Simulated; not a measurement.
A first try at a single point from an input written key by key of CH6AlNOS, SMILES C[O][Al]([NH2])[SH], using the program through its Python package.

The script reads `ch6alnos.yaml`:
```yaml
crystal:
  periodic: [false, false, false]
  atoms:
    - { symbol: C, position_ang: [-0.8668, -1.2346, 1.1509] }
    - { symbol: O, position_ang: [0.4751, -1.0522, 1.0517] }
    - { symbol: Al, position_ang: [0.8649, 0.1458, -0.3168] }
    - { symbol: "N", position_ang: [1.1098, 2.0216, 0.0741] }
    - { symbol: S, position_ang: [1.1878, -0.6128, -2.4393] }
    - { symbol: H, position_ang: [-1.1473, -1.8907, 1.9519] }
    - { symbol: H, position_ang: [-1.3114, -1.6045, 0.2015] }
    - { symbol: H, position_ang: [-1.3645, -0.206, 1.3906] }
    - { symbol: H, position_ang: [1.2132, 2.5095, -0.7904] }
    - { symbol: H, position_ang: [0.0978, 2.3208, 0.4356] }
    - { symbol: H, position_ang: [-0.1933, -0.4538, -2.6892] }
basis:
  gaussian: { orbitals: def2-SVP }
hamiltonian:
  xc: { name: wB97M-V }
output:
  forces: true
functional: 1
```

Script `ch6alnos_deck.py`:
```python
# -*- coding: utf-8 -*-
"""Run CH6AlNOS from an input written out key by key."""

import dft as az
import numpy as np


def main():
    session = az.Session.from_deck("ch6alnos.yaml")
    rep = session.plan(threads=1).execute().report

    print(f"E = {rep['free_energy_ev']:.6f} eV = {rep['free_energy_ev'] / 27.211386246:.7f} Ha")
    print("converged:", rep["converged"], " doubts:", rep["published_state_doubts"] or "none")
    symbols = ["C", "O", "Al", "N", "S", "H", "H", "H", "H", "H", "H"]
    state = rep["mean_field"]["state"]
    print(f"mean field: {state['energy']['hartree']:.7f} Ha, <S^2> = {abs(state['spin_squared']):.4f}, stability: {state.get('stability', {}).get('kind')}")

    print("forces (eV/A)")
    for symbol, f in zip(symbols, rep["forces_ev_ang"]):
        print(f"  {symbol:2s} {f[0]:9.4f} {f[1]:9.4f} {f[2]:9.4f}")
    charges = rep["charge_distribution"]
    print("dipole moment", round(4.803205 * float(np.linalg.norm(charges["dipole_moment_e_ang"])), 3), "D")
    print("Mulliken:", [(s, round(q, 3)) for s, q in zip(symbols, charges["mulliken_charges_e"])])


if __name__ == "__main__":
    main()
```

```console
$ python ch6alnos_deck.py
Traceback (most recent call last):
  File "ch6alnos_deck.py", line 27, in <module>
    main()
    ~~~~^^
  File "ch6alnos_deck.py", line 9, in main
    session = az.Session.from_deck("ch6alnos.yaml")
dft.RefusalError: YAML parse error: error: line 21 column 1: unknown field `functional`, expected one of crystal, accuracy, basis, kpoints, hamiltonian, magnetization, projection, total_charge, correlation, batch, efield, external_charges, scf, relax, neb, saddle, md, ramp, phonons, dielectric, real_time, elastic, magnetic_configurations, gw, evaluate, workflow, output, checkpoint, execution
  --> <input>:21:1
   |
19 | output:
20 |   forces: true
21 | functional: 1
   | ^ unknown field `functional`, expected one of crystal, accuracy, basis, kpoints, hamiltonian, magnetization, projection, total_charge, correlation, batch, efield, external_charges, scf, relax, neb, saddle, md, ramp, phonons, dielectric, real_time, elastic, magnetic_configurations, gw, evaluate, workflow, output, checkpoint, execution
$ echo $?
1
```

What is wrong, and how is it mended?

The fault: unknown key. Mended:

```diff
--- ch6alnos.yaml
+++ ch6alnos.yaml
@@ -21 +20,0 @@
-functional: 1
```

With that change:

```console
$ python ch6alnos_deck.py
E = -22094.117959 eV = -811.9438591 Ha
converged: True  doubts: none
mean field: -811.9438591 Ha, <S^2> = 0.0000, stability: minimum
forces (eV/A)
  C    -1.7744    2.2320   -0.4442
  O     2.3989    1.8141   -2.1339
  Al    0.5485    0.1428    1.3246
  N    -3.5057   -2.3442    1.3215
  S    -1.4469    0.3916    0.6885
  H    -0.2120   -0.7677    0.7292
  H    -0.2771   -0.1521    0.1693
  H     0.0197   -1.3893   -0.2241
  H     0.1802    0.6850   -0.9939
  H     2.7770   -0.4848   -0.6865
  H     1.2919   -0.1274    0.2495
dipole moment 3.058 D
Mulliken: [('C', 0.188), ('O', -0.539), ('Al', 0.767), ('N', -0.436), ('S', -0.295), ('H', 0.013), ('H', -0.004), ('H', -0.018), ('H', 0.12), ('H', 0.128), ('H', 0.076)]
```

Caveats:
- Total energies depend on the basis set; only differences at equal settings carry meaning.
- The geometry is a force-field or estimated start, not a minimum of this method, and the basis set is short of its limit.
- Timing: 21 s on 1 thread of Arm Neoverse V2, on a shared host, peak memory 0.38 GiB.
